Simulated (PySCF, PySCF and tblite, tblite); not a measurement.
# C₃H₉N₃Si₂: a path driven as pyramidal inversion, and NMR exchange, part 2 of 2

PySCF and tblite. Atoms count from 0.

## 7. Shieldings, saddle of leg 1: PBE0/pcSseg-1

The job: settings as JSON, then the geometry in Å.

```
{"job": {"kind": "nmr", "xc": "PBE0", "basis": "pcSseg-1", "pop": false}, "charge": 0, "multiplicity": 1}
N      3.900087    -0.949064    -0.840307
C      2.943476    -0.686357    -0.266295
Si     1.412734    -0.193489     0.689993
N      0.266561    -1.385198     0.202464
C     -1.164183    -1.154872     0.168944
C     -1.521443     0.022804    -0.753332
N     -1.194666     1.311254    -0.189615
Si     0.427168     1.802196     0.095579
H      1.855910    -0.347193     2.096573
H      0.499358    -2.362137     0.294839
H     -1.654572    -2.052484    -0.216465
H     -1.566213    -0.951522     1.172304
H     -2.590124    -0.017669    -0.975958
H     -0.972251    -0.111668    -1.691431
H     -1.984734     1.831418     0.146648
H      1.004865     2.443989    -1.100029
H      0.338026     2.799992     1.166088
```

The log of the run:

```text
coarse grid: 15272 points
cycle   1  E = -862.2506195228  dE =  9.539e-01  |g| = 5.713e-01  |ddm| = 3.853e+00
cycle   2  E = -862.1104098209  dE =  1.402e-01  |g| = 9.796e-01  |ddm| = 1.405e+00
cycle   3  E = -862.3198864977  dE = -2.095e-01  |g| = 1.840e-01  |ddm| = 9.250e-01
cycle   4  E = -862.3259965879  dE = -6.110e-03  |g| = 7.578e-02  |ddm| = 1.484e-01
cycle   5  E = -862.3272030349  dE = -1.206e-03  |g| = 1.437e-02  |ddm| = 7.128e-02
cycle   6  E = -862.3272508582  dE = -4.782e-05  |g| = 2.834e-03  |ddm| = 1.637e-02
cycle   7  E = -862.3272529645  dE = -2.106e-06  |g| = 5.455e-04  |ddm| = 3.788e-03
final grid: 138800 points
cycle   8  E = -862.3684492436  dE = -2.898e-05  |g| = 8.239e-03  |ddm| = 2.766e-02
cycle   9  E = -862.3684359061  dE =  1.334e-05  |g| = 1.126e-02  |ddm| = 2.062e-02
cycle  10  E = -862.3684648145  dE = -2.891e-05  |g| = 1.396e-03  |ddm| = 1.223e-02
cycle  11  E = -862.3684651704  dE = -3.559e-07  |g| = 6.185e-04  |ddm| = 1.202e-03
cycle  12  E = -862.3684652450  dE = -7.460e-08  |g| = 1.936e-04  |ddm| = 4.573e-04
cycle  13  E = -862.3684652528  dE = -7.727e-09  |g| = 3.897e-05  |ddm| = 1.476e-04
cycle  14  E = -862.3684652531  dE = -3.347e-10  |g| = 9.165e-06  |ddm| = 4.420e-05
converged SCF energy = -862.3684652531

GIAO shielding tensors (ppm)
atom      isotropic    diamagn.    paramagn.     s11        s22        s33       span
  0 N      -90.673     337.791    -428.465   -297.419   -266.962    292.360    589.779
  1 C       60.747     262.096    -201.349    -55.272    -51.095    288.606    343.878
  2 Si     423.622     879.476    -455.854    380.599    414.850    475.417     94.818
  3 N      244.074     322.300     -78.226    195.854    242.340    294.027     98.173
  4 C      136.767     243.480    -106.713    123.374    140.559    146.368     22.994
  5 C      136.434     243.908    -107.474    121.258    139.482    148.561     27.303
  6 N      260.664     323.220     -62.556    218.130    237.393    326.468    108.339
  7 Si     412.272     879.790    -467.518    366.701    397.036    473.081    106.380
  8 H       26.390      27.509      -1.118     23.065     24.031     32.074      9.009
  9 H       30.795      31.779      -0.984     21.046     29.356     41.982     20.936
 10 H       28.877      29.554      -0.677     23.675     28.333     34.624     10.949
 11 H       28.576      29.785      -1.209     24.140     27.191     34.397     10.258
 12 H       28.737      29.195      -0.457     23.207     28.355     34.651     11.444
 13 H       28.457      30.043      -1.586     24.439     27.506     33.425      8.986
 14 H       31.237      31.947      -0.710     22.106     28.426     43.178     21.072
 15 H       26.310      28.340      -2.030     22.235     24.745     31.949      9.714
 16 H       26.726      28.527      -1.801     23.695     24.953     31.532      7.838
```

Wall time 16 s (1 thread of AMD EPYC 9B45, shared host); peak memory 0.87 GiB.

Key values: HOMO -6.67 eV, LUMO -0.85 eV; dipole 5.41 D.

## 8. Shieldings, end: PBE0/pcSseg-1

The job: settings as JSON, then the geometry in Å.

```
{"job": {"kind": "nmr", "xc": "PBE0", "basis": "pcSseg-1", "pop": false}, "charge": 0, "multiplicity": 1}
N      3.933527    -0.981876    -0.521728
C      2.963710    -0.700943     0.020360
Si     1.412788    -0.182064     0.927577
N      0.263951    -1.357919     0.404193
C     -1.168005    -1.132529     0.355813
C     -1.530633     0.064587    -0.539884
N     -1.231095     1.355257     0.033972
Si     0.423127     1.798264     0.278175
H      1.804937    -0.339270     2.349316
H      0.495819    -2.336777     0.477432
H     -1.647320    -2.023878    -0.056821
H     -1.584193    -0.960831     1.360526
H     -2.597881     0.015296    -0.776347
H     -0.967638    -0.026469    -1.472065
H     -1.916737     1.635270     0.717126
H      0.908284     2.348681    -0.995515
H      0.387403     2.843629     1.303944
```

The log of the run:

```text
coarse grid: 15272 points
cycle   1  E = -862.2491871119  dE =  9.475e-01  |g| = 5.730e-01  |ddm| = 3.852e+00
cycle   2  E = -862.1030844181  dE =  1.461e-01  |g| = 9.914e-01  |ddm| = 1.466e+00
cycle   3  E = -862.3194065859  dE = -2.163e-01  |g| = 1.827e-01  |ddm| = 9.756e-01
cycle   4  E = -862.3253999707  dE = -5.993e-03  |g| = 7.733e-02  |ddm| = 1.506e-01
cycle   5  E = -862.3266534267  dE = -1.253e-03  |g| = 1.476e-02  |ddm| = 7.219e-02
cycle   6  E = -862.3267036018  dE = -5.018e-05  |g| = 3.165e-03  |ddm| = 1.754e-02
cycle   7  E = -862.3267061431  dE = -2.541e-06  |g| = 8.265e-04  |ddm| = 4.394e-03
final grid: 138800 points
cycle   8  E = -862.3680717283  dE = -2.952e-05  |g| = 8.292e-03  |ddm| = 2.757e-02
cycle   9  E = -862.3680575966  dE =  1.413e-05  |g| = 1.145e-02  |ddm| = 2.118e-02
cycle  10  E = -862.3680873793  dE = -2.978e-05  |g| = 1.489e-03  |ddm| = 1.253e-02
cycle  11  E = -862.3680877874  dE = -4.081e-07  |g| = 6.567e-04  |ddm| = 1.261e-03
cycle  12  E = -862.3680878731  dE = -8.569e-08  |g| = 1.894e-04  |ddm| = 4.915e-04
cycle  13  E = -862.3680878804  dE = -7.343e-09  |g| = 3.981e-05  |ddm| = 1.483e-04
cycle  14  E = -862.3680878808  dE = -3.497e-10  |g| = 9.095e-06  |ddm| = 4.506e-05
converged SCF energy = -862.3680878808

GIAO shielding tensors (ppm)
atom      isotropic    diamagn.    paramagn.     s11        s22        s33       span
  0 N      -91.069     337.888    -428.957   -297.287   -268.423    292.502    589.789
  1 C       60.991     262.156    -201.164    -54.930    -50.609    288.513    343.443
  2 Si     424.979     879.614    -454.636    379.045    418.405    477.486     98.441
  3 N      244.203     322.647     -78.444    194.574    243.258    294.778    100.204
  4 C      137.375     244.256    -106.880    122.901    142.253    146.973     24.072
  5 C      135.429     244.616    -109.188    121.974    137.058    147.254     25.279
  6 N      254.034     322.793     -68.758    216.726    225.840    319.538    102.812
  7 Si     410.026     880.037    -470.011    368.419    397.986    463.673     95.254
  8 H       26.391      27.390      -0.999     23.119     24.001     32.053      8.934
  9 H       30.839      31.987      -1.148     21.084     29.510     41.922     20.838
 10 H       28.866      29.835      -0.969     23.861     28.241     34.495     10.634
 11 H       28.704      30.115      -1.411     24.373     27.324     34.415     10.042
 12 H       28.573      29.214      -0.641     22.785     28.077     34.857     12.072
 13 H       28.635      30.603      -1.967     24.986     27.687     33.233      8.247
 14 H       31.631      32.155      -0.524     23.364     29.091     42.438     19.073
 15 H       26.359      28.738      -2.379     22.238     25.164     31.675      9.437
 16 H       26.798      28.536      -1.738     23.919     24.953     31.522      7.603
```

It took 16 s on 1 thread of AMD EPYC 9B45, shared host; peak memory 0.87 GiB.

Key values: HOMO -6.66 eV, LUMO -0.91 eV; dipole 5.21 D.

## 9. The path in numbers

The job: settings as JSON, then the geometry in Å.

```
{"job": {"smiles": "N#C[SiH]1NCCN[SiH2]1", "charge": 0, "mult": 1, "motion": "inversion", "what": "nitrogen in a ring", "atoms": [6], "drives": [{"terms": [["t", [14, 5, 7, 6], 0.3333333333333333], ["t", [5, 7, 14, 6], 0.3333333333333333], ["t", [7, 14, 5, 6], 0.3333333333333333]], "neg": true, "n": 8}], "study": "path", "level": {"kind": "nmr", "xc": "PBE0", "basis": "pcSseg-1"}, "fields": [80, 100, 300], "first": 4, "seed": 377, "kind": "path"}, "charge": 0, "multiplicity": 1}
N      3.961579    -0.905227    -0.516528
C      2.978073    -0.667292     0.021417
Si     1.406176    -0.211073     0.926172
N      0.293035    -1.386540     0.336943
C     -1.140158    -1.178257     0.395411
C     -1.582084     0.022371    -0.450524
N     -1.211228     1.284932     0.160702
Si     0.429710     1.783875     0.334807
H      1.794917    -0.388671     2.345442
H      0.543020    -2.363520     0.354344
H     -1.640653    -2.067517     0.003612
H     -1.485215    -1.019087     1.426409
H     -2.670553    -0.017464    -0.543793
H     -1.150985    -0.087728    -1.454916
H     -1.911285     1.995394     0.016200
H      1.017611     2.401058    -0.872018
H      0.361041     2.816774     1.372598
```

The log of the run:

```text
stationary points (kcal/mol above the start)
  n  kind          group   xTB      DFT    lowest mode
  0  minimum      C1       0.00     0.00      49.1
  1  saddle       C1       0.52     0.37    -252.6
  2  minimum      C1       0.29     0.57      43.5

GFN2-xTB energies: T/K, barrier G, reaction G (kcal/mol), k forward, k back (1/s)
 150.00    -0.01     0.30   3.28e+12   8.96e+12
 200.00    -0.00     0.30   4.18e+12   8.79e+12
 250.00     0.02     0.29   4.96e+12    8.9e+12
 298.15     0.06     0.28   5.61e+12   9.06e+12
 350.00     0.11     0.27   6.22e+12   9.23e+12
 400.00     0.17     0.26   6.73e+12   9.39e+12
 500.00     0.32     0.24   7.56e+12   9.64e+12

PBE0/pcSseg-1 + D3(BJ) energies: T/K, barrier G, reaction G (kcal/mol), k forward, k back (1/s)
 150.00    -0.16     0.58    5.3e+12   3.71e+13
 200.00    -0.14     0.58   5.98e+12   2.55e+13
 250.00    -0.12     0.57   6.61e+12   2.09e+13
 298.15    -0.08     0.56   7.14e+12   1.85e+13
 350.00    -0.03     0.56   7.64e+12    1.7e+13
 400.00     0.03     0.55   8.05e+12    1.6e+13
 500.00     0.18     0.52   8.73e+12   1.48e+13
```

Barriers by level (kcal/mol; entropies in cal/(mol K)). Zero-point and thermal terms come from xTB in every row. ΔG‡ leaves symmetry out; the rate counts one path; effective ΔG‡, where given, is the barrier that would give that rate by Eyring's equation alone:

```
                 level   ΔE‡  with zero-point    ΔH‡   ΔS‡  ΔG‡ (298 K)  ΔE of reaction  k at 298 K (1/s)  effective ΔG‡
              GFN2-xTB  0.52            -0.01  -0.20  -0.9         0.06            0.29                 –              –
PBE0/pcSseg-1 + D3(BJ)  0.37            -0.16  -0.34  -0.9        -0.08            0.57                 –              –
```

Where the barrier is not positive, the rates in the log have no meaning.

## 10. Results

What follows sums up all 2 parts.

```
                              quantity                                                     value
                    barrier (GFN2-xTB)                                          ΔE‡ 0.5 kcal/mol
xTB's saddle at PBE0/pcSseg-1 + D3(BJ)  0.4 kcal/mol from the start, -0.2 with zero-point energy
```

In words: On the xTB geometries PBE0/pcSseg-1 + D3(BJ) finds no proper saddle: the saddle lies below the end, so these points are not stationary on its surface. No rate or coalescence follows from it.
